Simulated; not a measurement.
# Pb: which structure wins, scalar-relativistic, part 2 of 3

Aim: relax Pb in several structures (fcc, bcc, hcp, sc, diamond) and rank them by energy, scalar-relativistic. The runs shown use PAW.

DFT PBE; a cell built from a prototype (fcc type), not taken from measurement.

## Step 4: Hcp relaxed, PAW

The input, input.yaml:

```yaml
crystal:
  lattice:
    - [3.5698929791, 0.0, 0.0]
    - [-1.7849464896, 3.0916180087, 0.0]
    - [0.0, 0.0, 5.7832266262]
  atoms:
    - { symbol: Pb, position: [0.3333333333, 0.6666666667, 0.25] }
    - { symbol: Pb, position: [0.6666666667, 0.3333333333, 0.75] }
kpoints:
  mp_grid: { grid: [13, 13, 7] }
scf:
  occupations: { method: fermi_dirac, width: 0.05 }
hamiltonian:
  xc: pbe
  pseudopotentials: { kind: paw }
output:
  forces: true
  stress: true
relax:
  f_tol: 0.005
  max_steps: 40
  cell: {}
```

Started as:

```bash
dft run input.yaml --threads 1 --pin off --max-ram 3072MiB --backend cpu --events-out ev --progress --plain --runs-dir out
```

The program printed:

```text
Engine: dft
Pseudopotentials: kind: paw
Pseudopotential: Pb, paw, valence charge 14, recommended cutoff 420 eV (normal)
Functional definition: PBE
  parameter kappa = 0.804
  parameter beta = 0.06672455060314922
  exchange = pbe_x(kappa = kappa, mu = beta*pi^2/3)
  correlation = pbe_c(beta = beta)
Crystal: 2 atoms, lattice volume = 63.828 Å³
Basis set: ecut = 420 eV, 1237 PW (Γ), exchange–correlation on 48×48×80 points (8 copies of the dense FFT grid, shifted against one another)
Bands: 18, of which v1, the nominal top of the filled ones, is band 14 counted from 1 (13 counted from 0)
Symmetry: 24 space group operations
Space group: P63/mmc (ITA 194), of the structure as read, at distance tolerance 4.0e-5 Å
k-points: 84 of 1183
Non-local potential: Pb, projectors of the file, l = 0: 2, l = 1: 2, l = 2: 2, l = 3: 2
PAW form: soft (Blöchl's): semilocal exchange-correlation on the pseudo side does not see the compensation charge
PAW one-centre angular grid: Pb, 590 points (default); XC on 64 Gauss nodes
Initial density: superposition of atomic densities (neutral atoms: chi_scale 0, normalization atom), corrected by the library's trained network
Initial wavefunctions: pseudopotential atomic-orbital guess
Functional: x = pbe(κ = 0.804, μ = 0.2195149727645171), c = pbe(β = 0.06672455060314922)
SCF iter   1: F=—  HF=-23812.790995 eV  |F-HF|=—  |Δ(HF+E_count)|=         —  Δρ=9.38e-4  dr2=6.73e-4  ethr=1.77e-3  ⟨swp⟩=6.3  Hψ=7227  notcnv=0
preconditioner: auto → Kerker (q_TF=auto, 2.378 Å⁻¹)  [metal: Δε(μ)=0.034 eV  Ē_g=16.595 eV  σ=0.050 eV  W_gap=0.16  n_scr=22 (ndim 8)  ℏωp=24.6 eV  f_vac=0.000  D(μ)=1.58/eV (n_scr^D=8)]
SCF iter   2: F=—  HF=-23812.789379 eV  |F-HF|=—  |Δ(HF+E_count)|=   1.62e-3  Δρ=6.30e-4  dr2=3.17e-4  ethr=2.40e-6  ⟨swp⟩=2.3  Hψ=3414  notcnv=0  defer=1
SCF iter   3: F=—  HF=-23812.789389 eV  |F-HF|=—  |Δ(HF+E_count)|=   1.01e-5  Δρ=2.49e-4  dr2=3.94e-5  ethr=1.13e-6  ⟨swp⟩=2.9  Hψ=2712  notcnv=0  defer=1
SCF iter   4: F=—  HF=-23812.789373 eV  |F-HF|=—  |Δ(HF+E_count)|=   1.68e-5  Δρ=1.41e-4  dr2=9.78e-6  ethr=1.41e-7  ⟨swp⟩=2.4  Hψ=2081  notcnv=0  defer=1
SCF iter   5: F=—  HF=-23812.789369 eV  |F-HF|=—  |Δ(HF+E_count)|=   3.68e-6  Δρ=1.65e-5  dr2=1.52e-7  ethr=3.49e-8  ⟨swp⟩=2.0  Hψ=2614  notcnv=0  defer=1
SCF iter   6: F=-23812.789369 eV  HF=-23812.789369 eV  |F-HF|=3.57e-10  |Δ(HF+E_count)|=   1.06e-7  Δρ=4.70e-6  dr2=9.97e-9  ethr=3.57e-10  ⟨swp⟩=4.4  Hψ=5386  notcnv=0
SCF 1 converged in 6 iterations: F = -23812.789369 eV  dr2 = 9.97e-9
relax step   1: F+E_penalty+E_count = -23812.78936909 eV  Δ(F+E_penalty+E_count) = +0.000e0 eV  max|allowed force component| = 2.313e-17 eV/Å  Δτ_max = 0.0000 Å  P = -0.028 GPa  Ω = 63.828 Å³  (6 SCF iters, dr2 threshold 1.00e-7 eV, accepted)
Crystal: 2 atoms, lattice volume = 63.777 Å³
Basis set: ecut = 420 eV, 1249 PW (Γ), exchange–correlation on 48×48×80 points (8 copies of the dense FFT grid, shifted against one another)
Initial density: handed on by an earlier stage of this run
Initial wavefunctions: those handed on with the density
iter 1 solved again at ethr=1.83e-7 eV; its pass at ethr=3.10e-3 eV (dr2=5.12e-5 eV) is discarded
SCF iter   1: F=—  HF=-23812.797015 eV  |F-HF|=—  |Δ(HF+E_count)|=         —  Δρ=1.38e-4  dr2=1.55e-5  ethr=1.83e-7  ⟨swp⟩=2.9  Hψ=10237  notcnv=0
preconditioner: auto → Resta (q_TF=auto, 2.379 Å⁻¹)  ε∞=3.2  [insulator: Δε(μ)=0.124 eV  Ē_g=16.601 eV  σ=0.050 eV  W_gap=0.55  n_scr=22 (ndim 8)  ℏωp=24.6 eV  f_vac=0.000  D(μ)=1.14/eV (n_scr^D=2)  ε∞_Penn≈3.2]
SCF iter   2: F=—  HF=-23812.797007 eV  |F-HF|=—  |Δ(HF+E_count)|=   7.96e-6  Δρ=8.47e-5  dr2=5.84e-6  ethr=5.53e-8  ⟨swp⟩=1.0  Hψ=1512  notcnv=0
SCF iter   3: F=-23812.797007 eV  HF=-23812.797007 eV  |F-HF|=1.65e-8  |Δ(HF+E_count)|=   2.71e-8  Δρ=6.63e-6  dr2=1.46e-8  ethr=7.14e-10  ⟨swp⟩=3.5  Hψ=6056  notcnv=0
SCF 2 converged in 3 iterations: F = -23812.797007 eV  dr2 = 1.46e-8
relax step   2: F+E_penalty+E_count = -23812.79700703 eV  Δ(F+E_penalty+E_count) = -7.638e-3 eV  max|allowed force component| = 6.129e-17 eV/Å  Δτ_max = 0.0000 Å  P = +0.015 GPa  Ω = 63.777 Å³  energy of the carried Pulay correction = +7.771e-6 eV  (3 SCF iters, dr2 threshold 2.00e-7 eV, accepted)
Crystal: 2 atoms, lattice volume = 63.999 Å³
Basis set: ecut = 420 eV, 1275 PW (Γ), exchange–correlation on 48×48×80 points (8 copies of the dense FFT grid, shifted against one another)
iter 1 solved again at ethr=8.92e-6 eV; its pass at ethr=3.10e-3 eV (dr2=2.50e-3 eV) is discarded
SCF iter   1: F=—  HF=-23812.790705 eV  |F-HF|=—  |Δ(HF+E_count)|=         —  Δρ=1.46e-3  dr2=2.62e-3  ethr=8.92e-6  ⟨swp⟩=2.0  Hψ=10566  notcnv=0
preconditioner: auto → Kerker (q_TF=auto, 2.377 Å⁻¹)  [metal: Δε(μ)=0.079 eV  Ē_g=16.611 eV  σ=0.050 eV  W_gap=0.35  n_scr=22 (ndim 8)  ℏωp=24.6 eV  f_vac=0.000  D(μ)=1.07/eV (n_scr^D=2)]
SCF iter   2: F=—  HF=-23812.790243 eV  |F-HF|=—  |Δ(HF+E_count)|=   4.62e-4  Δρ=1.00e-3  dr2=1.28e-3  ethr=8.92e-6  ⟨swp⟩=1.0  Hψ=1512  notcnv=0
SCF iter   3: F=—  HF=-23812.789822 eV  |F-HF|=—  |Δ(HF+E_count)|=   4.21e-4  Δρ=1.57e-4  dr2=2.59e-5  ethr=4.58e-6  ⟨swp⟩=2.0  Hψ=1780  notcnv=0
SCF iter   4: F=—  HF=-23812.789822 eV  |F-HF|=—  |Δ(HF+E_count)|=   4.72e-7  Δρ=2.69e-5  dr2=3.24e-7  ethr=9.24e-8  ⟨swp⟩=2.9  Hψ=2614  notcnv=0
SCF iter   5: F=-23812.789823 eV  HF=-23812.789823 eV  |F-HF|=1.03e-8  |Δ(HF+E_count)|=   2.56e-7  Δρ=4.92e-6  dr2=1.35e-8  ethr=7.14e-10  ⟨swp⟩=4.1  Hψ=4772  notcnv=0
SCF 3 converged in 5 iterations: F = -23812.789823 eV  dr2 = 1.35e-8
relax step   3: F+E_penalty+E_count = -23812.78982267 eV  Δ(F+E_penalty+E_count) = +7.184e-3 eV  max|allowed force component| = 3.007e-17 eV/Å  Δτ_max = 0.0000 Å  P = +0.080 GPa  Ω = 63.999 Å³  energy of the carried Pulay correction = -1.961e-5 eV  (5 SCF iters, dr2 threshold 2.00e-7 eV, rejected (line search))
Crystal: 2 atoms, lattice volume = 64.091 Å³
Basis set: ecut = 420 eV, 1273 PW (Γ), exchange–correlation on 48×48×80 points (8 copies of the dense FFT grid, shifted against one another)
iter 1 solved again at ethr=3.22e-6 eV; its pass at ethr=3.10e-3 eV (dr2=9.03e-4 eV) is discarded
SCF iter   1: F=—  HF=-23812.802448 eV  |F-HF|=—  |Δ(HF+E_count)|=         —  Δρ=9.46e-4  dr2=1.05e-3  ethr=3.22e-6  ⟨swp⟩=2.1  Hψ=10379  notcnv=0
preconditioner: auto → Kerker (q_TF=auto, 2.377 Å⁻¹)  [metal: Δε(μ)=0.036 eV  Ē_g=16.589 eV  σ=0.050 eV  W_gap=0.18  n_scr=22 (ndim 8)  ℏωp=24.5 eV  f_vac=0.000  D(μ)=0.98/eV (n_scr^D=2)]
SCF iter   2: F=—  HF=-23812.802267 eV  |F-HF|=—  |Δ(HF+E_count)|=   1.81e-4  Δρ=6.43e-4  dr2=5.03e-4  ethr=3.22e-6  ⟨swp⟩=1.0  Hψ=1512  notcnv=0
SCF iter   3: F=—  HF=-23812.802103 eV  |F-HF|=—  |Δ(HF+E_count)|=   1.64e-4  Δρ=9.79e-5  dr2=9.13e-6  ethr=1.80e-6  ⟨swp⟩=2.1  Hψ=1783  notcnv=0
SCF iter   4: F=—  HF=-23812.802101 eV  |F-HF|=—  |Δ(HF+E_count)|=   2.52e-6  Δρ=2.10e-5  dr2=2.08e-7  ethr=3.26e-8  ⟨swp⟩=2.0  Hψ=1859  notcnv=0
SCF iter   5: F=—  HF=-23812.802100 eV  |F-HF|=—  |Δ(HF+E_count)|=   1.09e-6  Δρ=5.05e-6  dr2=1.29e-8  ethr=7.42e-10  ⟨swp⟩=2.0  Hψ=2592  notcnv=0
SCF iter   6: F=—  HF=-23812.802100 eV  |F-HF|=—  |Δ(HF+E_count)|=   1.03e-8  Δρ=1.04e-6  dr2=6.95e-10  ethr=4.62e-11  ⟨swp⟩=2.0  Hψ=1861  notcnv=0
SCF iter   7: F=—  HF=-23812.802100 eV  |F-HF|=—  |Δ(HF+E_count)|=  3.02e-10  Δρ=2.68e-7  dr2=4.28e-11  ethr=2.48e-12  ⟨swp⟩=3.0  Hψ=2708  notcnv=0
SCF iter   8: F=-23812.802100 eV  HF=-23812.802100 eV  |F-HF|=1.09e-11  |Δ(HF+E_count)|=  1.46e-11  Δρ=5.77e-8  dr2=1.46e-12  ethr=1.00e-12  ⟨swp⟩=5.6  Hψ=6615  notcnv=0
SCF 4 converged in 8 iterations: F = -23812.802100 eV  dr2 = 1.46e-12
relax step   4: F+E_penalty+E_count = -23812.80209980 eV  Δ(F+E_penalty+E_count) = -5.093e-3 eV  max|allowed force component| = 3.701e-17 eV/Å  Δτ_max = 0.0000 Å  P = -0.150 GPa  Ω = 64.091 Å³  energy of the carried Pulay correction = -3.414e-5 eV  (8 SCF iters, accepted)
Crystal: 2 atoms, lattice volume = 63.513 Å³
iter 1 solved again at ethr=5.31e-7 eV; its pass at ethr=3.10e-3 eV (dr2=1.49e-4 eV) is discarded
SCF iter   1: F=—  HF=-23812.802069 eV  |F-HF|=—  |Δ(HF+E_count)|=         —  Δρ=1.04e-4  dr2=7.86e-6  ethr=5.31e-7  ⟨swp⟩=3.3  Hψ=9473  notcnv=0
preconditioner: auto → Kerker (q_TF=auto, 2.380 Å⁻¹)  [metal: Δε(μ)=0.032 eV  Ē_g=16.619 eV  σ=0.050 eV  W_gap=0.16  n_scr=22 (ndim 8)  ℏωp=24.7 eV  f_vac=0.000  D(μ)=0.95/eV (n_scr^D=2)]
SCF iter   2: F=—  HF=-23812.802063 eV  |F-HF|=—  |Δ(HF+E_count)|=   6.68e-6  Δρ=6.02e-5  dr2=2.49e-6  ethr=2.81e-8  ⟨swp⟩=2.2  Hψ=2614  notcnv=0
SCF iter   3: F=—  HF=-23812.802063 eV  |F-HF|=—  |Δ(HF+E_count)|=   1.92e-7  Δρ=1.86e-5  dr2=2.39e-7  ethr=8.90e-9  ⟨swp⟩=2.1  Hψ=2661  notcnv=0
SCF iter   4: F=-23812.802063 eV  HF=-23812.802063 eV  |F-HF|=3.83e-9  |Δ(HF+E_count)|=   3.10e-8  Δρ=3.78e-6  dr2=1.09e-8  ethr=2.84e-10  ⟨swp⟩=4.8  Hψ=4756  notcnv=0
SCF 5 converged in 4 iterations: F = -23812.802063 eV  dr2 = 1.09e-8
relax step   5: F+E_penalty+E_count = -23812.80206274 eV  Δ(F+E_penalty+E_count) = +3.706e-5 eV  max|allowed force component| = 3.469e-17 eV/Å  Δτ_max = 0.0000 Å  P = +0.215 GPa  Ω = 63.513 Å³  energy of the carried Pulay correction = +4.557e-5 eV  (4 SCF iters, dr2 threshold 7.94e-8 eV, rejected (line search))
Crystal: 2 atoms, lattice volume = 63.853 Å³
iter 1 solved again at ethr=1.69e-7 eV; its pass at ethr=3.10e-3 eV (dr2=4.73e-5 eV) is discarded
SCF iter   1: F=—  HF=-23812.802266 eV  |F-HF|=—  |Δ(HF+E_count)|=         —  Δρ=5.84e-5  dr2=2.31e-6  ethr=1.69e-7  ⟨swp⟩=3.1  Hψ=8943  notcnv=0
preconditioner: auto → Kerker (q_TF=auto, 2.378 Å⁻¹)  [metal: Δε(μ)=0.035 eV  Ē_g=16.602 eV  σ=0.050 eV  W_gap=0.17  n_scr=22 (ndim 8)  ℏωp=24.6 eV  f_vac=0.000  D(μ)=0.97/eV (n_scr^D=2)]
SCF iter   2: F=—  HF=-23812.802260 eV  |F-HF|=—  |Δ(HF+E_count)|=   5.49e-6  Δρ=3.28e-5  dr2=6.22e-7  ethr=8.27e-9  ⟨swp⟩=2.1  Hψ=2568  notcnv=0
SCF iter   3: F=—  HF=-23812.802260 eV  |F-HF|=—  |Δ(HF+E_count)|=   1.17e-7  Δρ=1.07e-5  dr2=5.96e-8  ethr=2.22e-9  ⟨swp⟩=2.0  Hψ=2687  notcnv=0
SCF iter   4: F=—  HF=-23812.802260 eV  |F-HF|=—  |Δ(HF+E_count)|=   1.60e-8  Δρ=1.92e-6  dr2=3.08e-9  ethr=2.13e-10  ⟨swp⟩=2.0  Hψ=1684  notcnv=0
SCF iter   5: F=—  HF=-23812.802260 eV  |F-HF|=—  |Δ(HF+E_count)|=   1.67e-9  Δρ=4.97e-7  dr2=1.70e-10  ethr=1.10e-11  ⟨swp⟩=2.0  Hψ=1834  notcnv=0
SCF iter   6: F=-23812.802260 eV  HF=-23812.802260 eV  |F-HF|=7.28e-12  |Δ(HF+E_count)|=  2.55e-11  Δρ=1.48e-7  dr2=1.65e-11  ethr=1.00e-12  ⟨swp⟩=5.9  Hψ=6721  notcnv=0
SCF 6 converged in 6 iterations: F = -23812.802260 eV  dr2 = 1.65e-11
relax step   6: F+E_penalty+E_count = -23812.80226046 eV  Δ(F+E_penalty+E_count) = -1.607e-4 eV  max|allowed force component| = 3.238e-17 eV/Å  Δτ_max = 0.0000 Å  P = -0.001 GPa  Ω = 63.853 Å³  energy of the carried Pulay correction = -1.380e-6 eV  (6 SCF iters, accepted)
Initial wavefunctions: pseudopotential atomic-orbital guess (no wavefunctions were taken with the density)
iter 1 solved again at ethr=1.96e-7 eV; its pass at ethr=3.10e-3 eV (dr2=5.49e-5 eV) is discarded
SCF iter   1: F=—  HF=-23812.802274 eV  |F-HF|=—  |Δ(HF+E_count)|=         —  Δρ=4.03e-5  dr2=1.22e-7  ethr=1.96e-7  ⟨swp⟩=3.9  Hψ=11932  notcnv=0
preconditioner: auto → Kerker (q_TF=auto, 2.378 Å⁻¹)  [metal: Δε(μ)=0.035 eV  Ē_g=16.601 eV  σ=0.050 eV  W_gap=0.17  n_scr=22 (ndim 8)  ℏωp=24.6 eV  f_vac=0.000  D(μ)=0.97/eV (n_scr^D=2)]
SCF iter   2: F=—  HF=-23812.802269 eV  |F-HF|=—  |Δ(HF+E_count)|=   5.03e-6  Δρ=2.15e-5  dr2=3.59e-8  ethr=4.34e-10  ⟨swp⟩=2.2  Hψ=2220  notcnv=0
SCF iter   3: F=—  HF=-23812.802269 eV  |F-HF|=—  |Δ(HF+E_count)|=   5.50e-7  Δρ=4.39e-7  dr2=2.63e-11  ethr=1.28e-10  ⟨swp⟩=2.2  Hψ=2449  notcnv=0
SCF iter   4: F=-23812.802269 eV  HF=-23812.802269 eV  |F-HF|=3.64e-12  |Δ(HF+E_count)|=  5.13e-10  Δρ=7.53e-8  dr2=3.51e-12  ethr=1.00e-12  ⟨swp⟩=5.9  Hψ=6719  notcnv=0
SCF 7 converged in 4 iterations: F = -23812.802269 eV  dr2 = 3.51e-12
relax step   7: F+E_penalty+E_count = -23812.80226949 eV  Δ(F+E_penalty+E_count) = -9.029e-6 eV  max|allowed force component| = 4.626e-17 eV/Å  Δτ_max = 0.0000 Å  P = -0.002 GPa  Ω = 63.853 Å³  stress off target by 9.37e-3 GPa  SCF on the basis re-selected at this cell (its energy is not comparable with the rows above)  (4 SCF iters)
basis re-selected at this cell: Δ(F+E_penalty+E_count) = -9.029e-6 eV, ΔP = -0.001 GPa vs the last step (what re-selecting the basis moved, of the pressure what is left beyond the Pulay correction that the steps carried, after the strain that the cell walked since its last selection, with what the two solves' SCF thresholds leave and, on support functions, any second-order correction that the steps lacked; it is no measure of the basis error at this ecutwfc). This SCF's stress stands 9.37e-3 GPa from its target on what of the cell is left free (relax.cell.stress_tol is 5.00e-2 GPa) and its largest allowed force component is 4.63e-17 eV/Å (relax.f_tol is 5.00e-3 eV/Å): within both
SCF converged after 4 iterations
Free energy (F): -23812.802269 eV
Harris-Foulkes:  -23812.802269 eV  (|F-HF|=3.64e-12)
Internal energy: -23812.794085 eV  (E = F + TS)
E sigma→0 (E₀):  -23812.798177 eV
Entropy (-TS):   -0.008184 eV (-4.092 meV/atom)
Fermi energy:    10.163555 eV
--- Per-component energies (eV) ---
  E_band       = -93.445026
  E_kinetic    = 576.709071
  E_local      = -2099.447056  (includes V_loc(G=0)·N_el)
  E_nonlocal   = 699.065697
  E_hartree    = 831.891614
  E_xc         = -441.073251
  E_vxc        = -264.327889  (∫ρ·V_xc dr)
  E_paw        = -20810.970926  (= ΣΔE_a)
  E_vpaw       = -669.228192  (= ΣTr[D̂ρ^β])
  E_aug_tail   = 0.000100  (compensation charges beyond the density's cutoff)
  E_ewald      = -2568.969335
  E_smearing   = -0.008184  (= −TS)
  E_closure    = 0.000000  (closes the sum)
  Σ components = -23812.802269   (vs F -23812.802269, Δ=0.00e0)
--- Forces (eV/Å), atoms counted from 1 ---
  atom   1  Pb     0.00000000    -0.00000000     0.00000000
  atom   2  Pb    -0.00000000     0.00000000    -0.00000000
  max |Σ_I F_I| component: 0.00e0 eV/Å
--- Stress (GPa, compression-positive) ---
        0.001070      -0.000000      -0.000000
        0.000000       0.001070      -0.000000
       -0.000000      -0.000000      -0.009371
  P = ⅓ Tr σ = -0.0024 GPa (-0.024 kbar)
--- Relaxed structure (6 steps of the walk, 4 accepted, 1 SCFs on fresh bases) ---
  F+E_penalty+E_count = -23812.80226949 eV   max|allowed force component| = 4.626e-17 eV/Å   (the final SCF, on the basis selected at the relaxed cell)
  cell:  # Å, volume = 63.8526 Å³
    - [3.515037147080239, 2.8423909654033815e-11, 1.4909990387511727e-33]
    - [-1.7575185735647354, 3.044111464603253, -3.774954354796516e-33]
    - [8.361063840613657e-34, -5.6669432697492565e-33, 5.967436910560507]
  atoms:
    - { symbol: Pb, position: [0.3333333333333334, 0.6666666666666667, 0.24999999999999994] }
    - { symbol: Pb, position: [0.6666666666666667, 0.33333333333333337, 0.7499999999999999] }
```

Run time: 23 s. Hardware: 1 thread of Arm Neoverse V2, shared host; peak memory 0.37 GiB.

Step by step:

```
step  energy from step 1 (eV/cell)  largest force component (eV/Å)  pressure (GPa)  volume (Å³)
   1                        0.0000                          0.0000           -0.03        63.83
   2                       -0.0076                          0.0000            0.02        63.78
  3x                       -0.0005                          0.0000            0.08        64.00
   4                       -0.0127                          0.0000           -0.15        64.09
  5x                       -0.0127                          0.0000            0.22        63.51
   6                       -0.0129                          0.0000            0.00        63.85
   7                       -0.0129                          0.0000            0.00        63.85
```

Step 1 is the start. Step 7 repeats the geometry before on a plane-wave basis chosen anew for that cell, so the energy can jump there without any move; the table keeps such jumps. 2 steps were tried and not accepted (marked x).

| input's cell | before | after | change |
| --- | --- | --- | --- |
| a (Å) | 3.570 | 3.515 | -1.5 % |
| b (Å) | 3.570 | 3.515 | -1.5 % |
| c (Å) | 5.783 | 5.967 | +3.2 % |
| volume (Å³/atom) | 31.91 | 31.93 | +0.0 % |

## Step 5: Sc relaxed, PAW

The input, input.yaml:

```yaml
crystal:
  lattice:
    - [3.254380523, 0.0, 0.0]
    - [0.0, 3.254380523, 0.0]
    - [0.0, 0.0, 3.254380523]
  atoms:
    - { symbol: Pb, position: [0.0, 0.0, 0.0] }
kpoints:
  mp_grid: { grid: [13, 13, 13] }
scf:
  occupations: { method: fermi_dirac, width: 0.05 }
hamiltonian:
  xc: pbe
  pseudopotentials: { kind: paw }
output:
  forces: true
  stress: true
  write_density: true
  write_potential: true
  elf: true
  volumetric_format: npy
relax:
  f_tol: 0.005
  max_steps: 40
  cell: {}
```

Started as:

```bash
dft run input.yaml --threads 1 --pin off --max-ram 3072MiB --backend cpu --events-out ev --progress --plain --runs-dir out
```

The program printed (excerpt; [...] marks lines left out):

```text
[...]
Pseudopotentials: kind: paw
Pseudopotential: Pb, paw, valence charge 14, recommended cutoff 420 eV (normal)
Functional definition: PBE
[...]
Crystal: 1 atoms, lattice volume = 34.467 Å³
Basis set: ecut = 420 eV, 691 PW (Γ), exchange–correlation on 48×48×48 points (8 copies of the dense FFT grid, shifted against one another)
Bands: 11, of which v1, the nominal top of the filled ones, is band 7 counted from 1 (6 counted from 0)
[...]
--- Relaxed structure (2 steps of the walk, 2 accepted, 1 SCFs on fresh bases) ---
  F+E_penalty+E_count = -11906.23082431 eV   max|allowed force component| = 0.000e0 eV/Å   (the final SCF, on the basis selected at the relaxed cell)
  cell:  # Å, volume = 34.3829 Å³
    - [3.2517279271584294, 0.0, 1.6049416203226965e-35]
    - [3.209883240645393e-35, 3.2517279271584294, 1.6049416203226965e-35]
    - [3.209883240645393e-35, 1.6049416203226965e-35, 3.2517279271584294]
  atoms:
    - { symbol: Pb, position: [0.0, 0.0, 0.0] }
```

Wall time 4.8 s (1 thread of Arm Neoverse V2, shared host); peak memory 0.32 GiB.

Step by step:

```
step  energy from step 1 (eV/cell)  largest force component (eV/Å)  pressure (GPa)  volume (Å³)
   1                        0.0000                          0.0000           -0.09        34.47
   2                        0.0000                          0.0000            0.00        34.38
   3                        0.0000                          0.0000            0.00        34.38
```

Step 1 is the start. Step 3 repeats the geometry before on a plane-wave basis chosen anew for that cell, so the energy can jump there without any move; the table keeps such jumps.

| input's cell | before | after | change |
| --- | --- | --- | --- |
| a (Å) | 3.254 | 3.252 | -0.1 % |
| b (Å) | 3.254 | 3.252 | -0.1 % |
| c (Å) | 3.254 | 3.252 | -0.1 % |
| volume (Å³/atom) | 34.47 | 34.38 | -0.2 % |

Read from it: pressure 0.00 GPa; no gap.

(Continued in part 3 of 3.)
